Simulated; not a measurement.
# ThIrSi (ThSiIr-type): zero-pressure volume and bulk modulus with LDA

An exercise on one series of results from a longer session: the logs are not shown, and one member is left open.

Program: an electronic-structure code. Level of theory: DFT LDA, scalar-relativistic, plane waves, PAW. These are calculated values, not measurements.

19 further runs of the same task are left out: 1 that didn't finish, 18 set aside as unsound or not needed.

**Starting point**

It takes space group I4_1md (No. 109, tetragonal). Conventional cell: a = 4.190 Å, b = 4.190 Å, c = 14.399 Å, α = 90.00°, β = 90.00°, γ = 90.00°. Ir (site symmetry 2mm) is surrounded by 3 Si at 2.40 to 2.43 Å. Around Si (site symmetry 2mm) lie 3 Ir at 2.40 to 2.43 Å and 6 Th at 3.17 to 3.25 Å. Th (site symmetry 2mm) has 6 Ir at 3.10 to 3.24 Å and 6 Si at 3.17 to 3.25 Å as nearest neighbours.

As a file:

```cif
data_structure
_symmetry_space_group_name_H-M 'I4_1md'
_symmetry_Int_Tables_number 109
_cell_length_a 4.1896
_cell_length_b 4.1896
_cell_length_c 14.3991
_cell_angle_alpha 90.000
_cell_angle_beta 90.000
_cell_angle_gamma 90.000
_cell_volume 252.74
loop_
_atom_site_label
_atom_site_type_symbol
_atom_site_symmetry_multiplicity
_atom_site_Wyckoff_symbol
_atom_site_fract_x
_atom_site_fract_y
_atom_site_fract_z
_atom_site_occupancy
Ir1 Ir 4 a 0.50000 0.50000 0.91878 1
Si1 Si 4 a 0.50000 0.50000 0.75031 1
Th1 Th 4 a 0.00000 0.00000 0.82791 1
```

An earlier run at PBE left this cell at 21.062 Å³/atom and 0.00 GPa (8×8×8 mesh), a metal on this mesh.

Set-up of the first run:

Input file input.yaml:

```yaml
crystal:
  lattice:
    - [-2.0947809594, 2.0947809594, 7.1995474158]
    - [2.0947809594, -2.0947809594, 7.1995474158]
    - [2.0947809594, 2.0947809594, -7.1995474158]
  atoms:
    - { symbol: Ir, position: [0.6687809501, 0.6687809501, 0.0] }
    - { symbol: Ir, position: [0.4187809501, 0.9187809501, 0.5] }
    - { symbol: Si, position: [0.5003067779, 0.5003067779, 0.0] }
    - { symbol: Si, position: [0.2503067779, 0.7503067779, 0.5] }
    - { symbol: Th, position: [0.077912272, 0.077912272, 0.0] }
    - { symbol: Th, position: [0.827912272, 0.327912272, 0.5] }
basis:
  ecutwfc: 420
  ecutrho_ratio: 4
kpoints:
  mp_grid: { grid: [8, 8, 8] }
hamiltonian:
  xc: lda
scf:
  occupations: { method: gaussian, width: 0.05 }
output:
  forces: true
  stress: true
  eigenvalues: true
relax:
  f_tol: 0.02
  max_steps: 40
  cell: { stress_tol: 0.2, fix: [volume] }
```

Command:

```sh
> dft run input.yaml --threads 8 --pin off --max-ram 12288MiB --backend cpu --events-out ev --progress --plain --runs-dir out
```

Steps of the session up to this table: At the given cell; Stepping to 20.113 Å³/atom; Stepping to 20.107 Å³/atom; Volume × 1.02 of the new zero; Volume × 1.04 of the new zero; Volume × 1.06 of the new zero; Volume × 1.08 of the new zero.

One table of the session follows, with a row left open; its other results are not shown here.

It belongs to the step «Energy and pressure against volume». 

| volume (Å³/atom) | energy (meV/atom) | pressure (GPa) |
| --- | --- | --- |
| 20.107 | 0.00 | 0.00 |
| 20.509 | 4.02 | -3.11 |
| 20.911 | ? | ? |
| 21.313 | 33.10 | -8.28 |
| 21.715 | 56.71 | -10.47 |

Estimate the missing values for volume (Å³/atom) = 20.911.

Worked estimate for «energy (meV/atom)». A straight line through the neighbours (20.509, 4.02) and (21.313, 33.10) gives 4.02 + (33.10 − 4.02) × (20.911 − 20.509) / (21.313 − 20.509) = 18.56; a parabola fitted to 4 rows on both sides gives 15.29.

**Answer.** energy (meV/atom): 15.31; pressure (GPa): -5.82. In «energy (meV/atom)» the line misses by +3.25 and the parabola by -0.02.

Wall time of the runs with 6 atoms in the input, where recorded: PBE fixed-volume relaxation, 9.5 s; LDA fixed-volume relaxation (7 runs), 9.4 to 19 s each. They ran on 8 threads of Arm Neoverse V1. This isn't a like-for-like benchmark. The hosts were shared, so the times are rough. The program was a development build.
